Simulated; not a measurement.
# C3H9Al: the cost of one run

Program: an electronic-structure code, Gaussian basis. Level of theory: PBE0-D4/def2-TZVP structures, single points in def2-TZVPP, no counterpoise correction. These are calculated values, not measurements.

Levels: SPW92, PBE-D4, BLYP-D4, r2SCAN-D4, B97M-V, PBE0-D4, B3LYP-D4, r2SCAN0-D4, BHLYP-D4, CAM-B3LYP-D4, wB97X-V, wB97M-V, B2PLYP, PBE-QIDH, RPA on PBE, Hartree-Fock, MP2, CCSD, CCSD(T).

Cores are frozen in the correlated methods. B3LYP uses VWN-RPA correlation. B2PLYP carries no dispersion term here.

96 further runs of the same task are left out: 2 that didn't finish, 94 set aside as unsound or not needed.

## 1. Starting geometry

The complex: 15 atoms, charge 0, spin multiplicity 1.

Atoms are counted from 1 here; the program's logs count them from 0.

Bond lengths: Al1–C3 1.962 Å, Al1–C4 1.962 Å, Al1–C6 1.972 Å, Cl2–H5 1.284 Å, C3–H7 1.094 Å, C3–H8 1.097 Å, C3–H9 1.094 Å, C4–H10 1.094 Å, C4–H11 1.097 Å, C4–H12 1.094 Å, C6–H13 1.096 Å, C6–H14 1.097 Å, C6–H15 1.096 Å. Angles: C3–Al1–C4 119.9°, C3–Al1–C6 119.0°, C4–Al1–C6 119.0°, Al1–C3–H7 112.4°, Al1–C3–H8 110.3°, Al1–C3–H9 112.6°, H7–C3–H8 106.5°, H7–C3–H9 107.8°, H8–C3–H9 106.8°, Al1–C4–H10 112.4°, Al1–C4–H11 110.3°, Al1–C4–H12 112.6°, H10–C4–H11 106.6°, H10–C4–H12 107.8°, H11–C4–H12 106.7°, Al1–C6–H13 113.0°, Al1–C6–H14 110.1°, Al1–C6–H15 113.0° and more.

Coordinates:

```xyz
15
C3H10AlCl
Al   -0.1572   -0.1471    0.0699
Cl    2.0987    0.4855   -1.3522
C     0.6661   -1.4884    1.2416
C    -1.2502   -0.7197   -1.4556
H     1.9765    1.6888   -0.9221
C    -0.2965    1.7169    0.6995
H     1.0479   -2.3501    0.6855
H    -0.0721   -1.8780    1.9528
H     1.4905   -1.0806    1.8340
H    -0.8432   -1.6061   -1.9519
H    -2.2609   -0.9845   -1.1225
H    -1.3623    0.0643   -2.2103
H    -0.4383    2.4350   -0.1157
H    -1.1680    1.8288    1.3555
H     0.5690    2.0350    1.2913
```

Its parts: C3H9Al holds atoms 1, 3, 4, 6, 7, 8, 9, 10, 11, 12, 13, 14, 15; HCl holds atoms 2, 5. Each part counts its atoms afresh in its own runs.

## 2. Relaxing C3H9Al alone

Contents of relax-a/in.yaml:

```yaml
crystal:
  periodic: [false, false, false]
  atoms:
    - {symbol: Al, position_ang: [-0.157196, -0.147110, 0.069902]}
    - {symbol: C, position_ang: [0.666116, -1.488361, 1.241627]}
    - {symbol: C, position_ang: [-1.250216, -0.719740, -1.455618]}
    - {symbol: C, position_ang: [-0.296477, 1.716933, 0.699511]}
    - {symbol: H, position_ang: [1.047934, -2.350059, 0.685517]}
    - {symbol: H, position_ang: [-0.072098, -1.877997, 1.952773]}
    - {symbol: H, position_ang: [1.490531, -1.080553, 1.833961]}
    - {symbol: H, position_ang: [-0.843243, -1.606090, -1.951856]}
    - {symbol: H, position_ang: [-2.260896, -0.984501, -1.122504]}
    - {symbol: H, position_ang: [-1.362262, 0.064342, -2.210311]}
    - {symbol: H, position_ang: [-0.438329, 2.435029, -0.115686]}
    - {symbol: H, position_ang: [-1.168024, 1.828828, 1.355514]}
    - {symbol: H, position_ang: [0.568951, 2.034978, 1.291329]}
basis:
  gaussian: {orbitals: def2-TZVP}
hamiltonian: {xc: pbe0, dispersion: d4}
relax: {f_tol: 0.005, max_steps: 200}
```

Command:

```
$ dft run in.yaml --threads 8 --pin off --events-out ev --progress --plain --max-ram 19148MiB
```

**Question.** How long does this run take on 8 threads of AMD EPYC 7B13, shared host?

About 7 s.
